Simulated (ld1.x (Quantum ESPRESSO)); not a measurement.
**Pseudopotential generation for Pm: PAW, PBE**

Aim: build the potential from the settings below, then test how well it stands in for the atom: other configurations, scattering, ghost states and the plane-wave cutoff that it needs.

The numbers are computed with ld1.x (Quantum ESPRESSO) 7.5 (PBE, scalar-relativistic, spin-unpolarised reference atom).

## (1) The design

Typed settings, in words:

| Quantity | Value |
| --- | --- |
| element | promethium (Pm, Z = 61) |
| type | PAW |
| frozen core | [Kr] |
| valence charge | 25 |
| reference configuration | 4d10 4f5 5s2 5p6 5d0 6s2 6p0 |
| partial waves | 5s (bound): rcut 1.90, rcutus 2.05 bohr; 6s (bound): rcut 1.90, rcutus 2.05 bohr; 5p (bound): rcut 2.25, rcutus 2.55 bohr; 6p (bound, empty): rcut 2.25, rcutus 2.55 bohr; 4d (bound): rcut 0.95, rcutus 1.00 bohr; 5d (bound, empty): rcut 0.95, rcutus 1.00 bohr; 4f (bound): rcut 1.40, rcutus 1.70 bohr; 4f channel at 1.85 Ry: rcut 1.40, rcutus 1.70 bohr |
| local potential | all-electron potential smoothed inside 0.80 bohr (lloc = -1) |
| core correction | a·sin(br)/r model core, default radius (core density twice the valence density) |
| augmentation charge | BESSEL, radius 0.80 bohr |

An earlier all-electron run gives the scale for the radii.

All-electron outer shells of the reference configuration (PBE, scalar-relativistic, ld1.x):

| shell | level (eV) | outermost node (bohr) | outermost maximum (bohr) |
| --- | --- | --- | --- |
| 4s | -317.39 | 0.31 | 0.55 |
| 4p | -236.70 | 0.31 | 0.58 |
| 4d | -122.76 | 0.29 | 0.60 |
| 5s | -41.87 | 0.70 | 1.29 |
| 5p | -22.67 | 0.75 | 1.46 |
| 6s | -3.54 | 1.74 | 3.72 |
| 4f | -2.15 | – | 0.64 |
| 5d | -1.80 | 0.86 | 2.20 |
| 6p | -1.22 | 2.10 | 5.02 |

## (2) Generation

The input, Pm.in:

```
 &input
   title='Pm', zed=61., rel=1, dft='PBE', iswitch=3,
   config='[Xe] 4f5 5d0 6s2 6p0',
   nld=4, rlderiv=2.75, eminld=-11.0, emaxld=5.0, deld=0.04
 /
 &inputp
   pseudotype=3, lpaw=.true., tm=.true., lloc=-1, rcloc=0.80,
   nlcc=.true.,
   which_augfun='BESSEL', rmatch_augfun=0.80,
   file_pseudopw='Pm.UPF', file_wfcaegen='ae.wfc', file_wfcncgen='nc.wfc', file_beta='beta', file_chi='chi', file_wfcusgen='us.wfc'
 /
8
5S  1  0   2.00   0.00  1.90  2.05  0.0
6S  2  0   2.00   0.00  1.90  2.05  0.0
5P  2  1   6.00   0.00  2.25  2.55  0.0
6P  3  1   0.00   0.00  2.25  2.55  0.0
4D  3  2  10.00   0.00  0.95  1.00  0.0
5D  4  2   0.00   0.00  0.95  1.00  0.0
4F  4  3   5.00   0.00  1.40  1.70  0.0
4F  4  3   0.00   1.85  1.40  1.70  0.0
 &test
   configts(1)='4d10 4f5 5s2 5p6 5d0 6s2 6p0'
 /
```

On the command line:

```console
$ ld1.x < Pm.in > Pm.out
```

What the program wrote to Pm.out (without the banner and most projector matrices):

```text
     Program LD1 v.7.5
     --------------------------- All-electron run ----------------------------

     Pm
     scalar relativistic calculation

     atomic number is 61.00
     dft =PBE   lsd =0 sic =0 latt =0  beta=0.20 tr2=1.0E-14
     Exchange-correlation= PBE
                           (   1   4   3   4   0   0   0)
     mesh =1259 r(mesh) = 100.89962 a.u. xmin = -7.00 dx = 0.01250
     1 Ry =  13.60569312 eV, c = 137.03599908

     n l     nl                  e(Ry)          e(Ha)          e(eV)
     1 0     1S 1( 2.00)     -3309.2406     -1654.6203    -45024.5119
     2 0     2S 1( 2.00)      -538.0379      -269.0189     -7320.3782
     2 1     2P 1( 6.00)      -480.4554      -240.2277     -6536.9290
     3 0     3S 1( 2.00)      -117.3281       -58.6640     -1596.3299
     3 1     3P 1( 6.00)       -99.2502       -49.6251     -1350.3677
     4 0     4S 1( 2.00)       -23.3280       -11.6640      -317.3940
     4 1     4P 1( 6.00)       -17.3969        -8.6985      -236.6970
     3 2     3D 1(10.00)       -74.4846       -37.2423     -1013.4152
     5 0     5S 1( 2.00)        -3.0775        -1.5388       -41.8717
     5 1     5P 1( 6.00)        -1.6663        -0.8331       -22.6710
     4 2     4D 1(10.00)        -9.0225        -4.5113      -122.7576
     4 3     4F 1( 5.00)        -0.1582        -0.0791        -2.1523
     5 2     5D 1( 0.00)        -0.1325        -0.0662        -1.8027
     6 0     6S 1( 2.00)        -0.2603        -0.1302        -3.5419
     6 1     6P 1( 0.00)        -0.0897        -0.0448        -1.2198

     final scf error:  5.3E-15 reached in  32 iterations

     Etot =  -20041.139296 Ry,  -10020.569648 Ha, -272673.591103 eV

     Ekin =   21377.325812 Ry,   10688.662906 Ha,  290853.334783 eV
     Encl =  -48731.525912 Ry,  -24365.762956 Ha, -663026.186974 eV
     Eh   =    7770.315099 Ry,    3885.157549 Ha,  105720.522701 eV
     Exc  =    -457.254295 Ry,    -228.627147 Ha,   -6221.261614 eV

     normalization and overlap integrals

     s(1S/1S) =  1.000000  <r> =   0.0232  <r2> =    0.0007  r(max) =   0.0148
     s(2S/2S) =  1.000000  <r> =   0.0990  <r2> =    0.0116  r(max) =   0.0843
     s(2P/2P) =  1.000000  <r> =   0.0871  <r2> =    0.0093  r(max) =   0.0673
     s(3S/3S) =  1.000000  <r> =   0.2605  <r2> =    0.0775  r(max) =   0.2379
     s(3P/3P) =  1.000000  <r> =   0.2588  <r2> =    0.0776  r(max) =   0.2350
     s(4S/4S) =  1.000000  <r> =   0.5929  <r2> =    0.3966  r(max) =   0.5497
     s(4P/4P) =  1.000000  <r> =   0.6278  <r2> =    0.4481  r(max) =   0.5779
     s(3D/3D) =  1.000000  <r> =   0.2362  <r2> =    0.0657  r(max) =   0.1924
     s(5S/5S) =  1.000000  <r> =   1.4405  <r2> =    2.3351  r(max) =   1.2861
     s(5P/5P) =  1.000000  <r> =   1.6938  <r2> =    3.2647  r(max) =   1.4574
     s(4D/4D) =  1.000000  <r> =   0.6882  <r2> =    0.5498  r(max) =   0.6000
     s(4F/4F) =  1.000000  <r> =   1.0687  <r2> =    1.6306  r(max) =   0.6387
     s(5D/5D) =  1.000000  <r> =   3.3295  <r2> =   13.9176  r(max) =   2.2015
     s(6S/6S) =  1.000000  <r> =   4.3769  <r2> =   21.7639  r(max) =   3.7215
     s(6P/6P) =  1.000000  <r> =   6.1009  <r2> =   42.8032  r(max) =   5.0235

     ------------------------ End of All-electron run ------------------------

     --------------------- Generating PAW atomic setup --------------------

      Generating local potential from pseudized AE potential:
      Matching radius rcloc =   0.8000

      Local pseudo, rcloc= 0.810 Estimated cut-off energy=    37.60 Ry

      Computing core charge for nlcc:

       r > 0.41 : true rho core
       r < 0.41 : rho core = a sin(br)/r    a=  87.60  b=   5.90

      Integrated core pseudo-charge :  14.36
      Wfc-us  5S rcutus= 2.042  Estimated cut-off energy=    12.78 Ry
      Wfc-us  6S rcutus= 2.042  Estimated cut-off energy=    24.44 Ry
      Wfc-us  5P rcutus= 2.558  Estimated cut-off energy=    12.95 Ry
      Wfc-us  6P rcutus= 2.558  Estimated cut-off energy=    23.54 Ry
      Wfc-us  4D rcutus= 0.989  Estimated cut-off energy=   122.59 Ry
      Wfc-us  5D rcutus= 0.989  Estimated cut-off energy=   206.75 Ry
      Wfc-us  4F rcutus= 1.715  Estimated cut-off energy=    54.07 Ry
      Wfc-us  4F rcutus= 1.715  Estimated cut-off energy=    46.13 Ry

     Required augmentation: BESSEL   radius:    0.800000
     Suggested rho cutoff for augmentation: 235.71 Ry

     Estimated PAW energy = -973.779869 Ryd

     The PAW screened D coefficients
    25.39026     8.84389     0.00000     0.00000     0.00000     0.00000
     0.00000     0.00000
     8.84389     3.11180     0.00000     0.00000     0.00000     0.00000
     0.00000     0.00000
     0.00000     0.00000     2.52419     1.54276     0.00000     0.00000
     0.00000     0.00000
     0.00000     0.00000     1.54276     0.75310     0.00000     0.00000
     0.00000     0.00000
     0.00000     0.00000     0.00000     0.00000    -1.46162     0.63344
     0.00000     0.00000
     0.00000     0.00000     0.00000     0.00000     0.63344     0.09815
     0.00000     0.00000
     0.00000     0.00000     0.00000     0.00000     0.00000     0.00000
    -0.83564     0.02128
     0.00000     0.00000     0.00000     0.00000     0.00000     0.00000
     0.02128     0.44991

     The PAW descreened D coefficients (US)
   -31.13606    -9.58247     0.00000     0.00000     0.00000     0.00000
     0.00000     0.00000
    -9.58247    -3.08595     0.00000     0.00000     0.00000     0.00000
     0.00000     0.00000
     0.00000     0.00000     4.04556    -6.17013     0.00000     0.00000
     0.00000     0.00000
     0.00000     0.00000    -6.17013    -4.01457     0.00000     0.00000
     0.00000     0.00000
     0.00000     0.00000     0.00000     0.00000    10.50702    -0.30993
     0.00000     0.00000
     0.00000     0.00000     0.00000     0.00000    -0.30993    -0.99607
     0.00000     0.00000
     0.00000     0.00000     0.00000     0.00000     0.00000     0.00000
    40.32198    25.23906
     0.00000     0.00000     0.00000     0.00000     0.00000     0.00000
    25.23906    14.58162

     ------------------- End of pseudopotential generation -------------------

     [... the all-electron block is printed once more ...]


     Computing logarithmic derivative in   2.73983
     Computing logarithmic derivative in   2.73983
     Computing the partial wave expansion
     R is outside the sphere for l=    0 j= 0.00
     R is outside the sphere for l=    0 j= 0.00
     R is outside the sphere for l=    1 j= 0.00
     R is outside the sphere for l=    1 j= 0.00
     R is outside the sphere for l=    2 j= 0.00
     R is outside the sphere for l=    2 j= 0.00
     R is outside the sphere for l=    3 j= 0.00
     R is outside the sphere for l=    3 j= 0.00

     ---------------------- Testing the pseudopotential ----------------------

     Pm
     scalar relativistic calculation

     atomic number is 61.00   valence charge is 25.00
     dft = SLA  PW   PBX  PBC   lsd =0 sic =0 latt =0  beta=0.20 tr2=1.0E-14
     mesh =1259 r(mesh) = 100.89962 xmin = -7.00 dx = 0.01250

     n l     nl             e AE (Ry)        e PS (Ry)    De AE-PS (Ry)
     3 2     4D   1(10.00)       -9.02252       -9.02266        0.00014
     4 3     4F   1( 5.00)       -0.15819       -0.15829        0.00010
     1 0     5S   1( 2.00)       -3.07751       -3.07757        0.00005
     2 1     5P   1( 6.00)       -1.66629       -1.66635        0.00006
     4 2     5D   1( 0.00)       -0.13249       -0.13248       -0.00001
     2 0     6S   1( 2.00)       -0.26032       -0.26035        0.00003
     3 1     6P   1( 0.00)       -0.08965       -0.08968        0.00002

     eps = 5.5E-15  iter = 15

     Etot =  -20041.139296 Ry,  -10020.569648 Ha, -272673.591103 eV
     Etotps =  -973.780116 Ry,    -486.890058 Ha,  -13248.953421 eV

     Ekin =     860.506326 Ry,     430.253163 Ha,   11707.784999 eV
     Encl =   -1859.609557 Ry,    -929.804778 Ha,  -25301.276957 eV
     Ehrt =     482.577225 Ry,     241.288612 Ha,    6565.797631 eV
     Ecxc =    -457.254110 Ry,    -228.627055 Ha,   -6221.259094 eV
     (Ecc =     -47.904071 Ry,     -23.952036 Ha,    -651.768093 eV)

     ---------------------- End of pseudopotential test ----------------------
```

It took 3.5 s on 1 thread of Neoverse-V1, shared host. This counts the later configuration tests of the new file too.

Partial waves on a coarse radial grid (AE all-electron, PS pseudo):

| r (bohr) | 4f AE | 4f PS | 6p AE | 6p PS |
| --- | --- | --- | --- | --- |
| 0.128 | 0.1056 | 0.0005 | 0.0357 | 0.0107 |
| 0.255 | 0.4533 | 0.0070 | 0.0366 | 0.0411 |
| 0.382 | 0.7662 | 0.0319 | -0.0712 | 0.0869 |
| 0.510 | 0.9358 | 0.0882 | -0.1027 | 0.1422 |
| 0.638 | 0.9800 | 0.1800 | -0.0578 | 0.1994 |
| 0.765 | 0.9508 | 0.2977 | 0.0158 | 0.2504 |
| 0.893 | 0.8865 | 0.4222 | 0.0865 | 0.2896 |
| 1.020 | 0.8105 | 0.5262 | 0.1387 | 0.3118 |
| 1.148 | 0.7329 | 0.5905 | 0.1698 | 0.3155 |
| 1.275 | 0.6598 | 0.6057 | 0.1807 | 0.3008 |
| 1.402 | 0.5925 | 0.5799 | 0.1751 | 0.2704 |
| 1.530 | 0.5309 | 0.5302 | 0.1565 | 0.2278 |
| 1.658 | 0.4756 | 0.4757 | 0.1286 | 0.1779 |
| 1.785 | 0.4267 | 0.4267 | 0.0948 | 0.1255 |
| 1.912 | 0.3832 | 0.3832 | 0.0572 | 0.0739 |
| 2.040 | 0.3443 | 0.3443 | 0.0174 | 0.0248 |
| 2.168 | 0.3099 | 0.3099 | -0.0228 | -0.0205 |
| 2.295 | 0.2797 | 0.2797 | -0.0623 | -0.0619 |
| 2.422 | 0.2530 | 0.2530 | -0.1006 | -0.1006 |
| 2.550 | 0.2292 | 0.2292 | -0.1376 | -0.1376 |
| 2.678 | 0.2082 | 0.2082 | -0.1725 | -0.1725 |
| 2.805 | 0.1896 | 0.1896 | -0.2051 | -0.2051 |
| 2.932 | 0.1731 | 0.1731 | -0.2355 | -0.2355 |
| 3.060 | 0.1584 | 0.1584 | -0.2638 | -0.2638 |
| 3.188 | 0.1452 | 0.1452 | -0.2899 | -0.2899 |
| 3.315 | 0.1335 | 0.1335 | -0.3137 | -0.3137 |

(Part 1 of 2 ends here.)
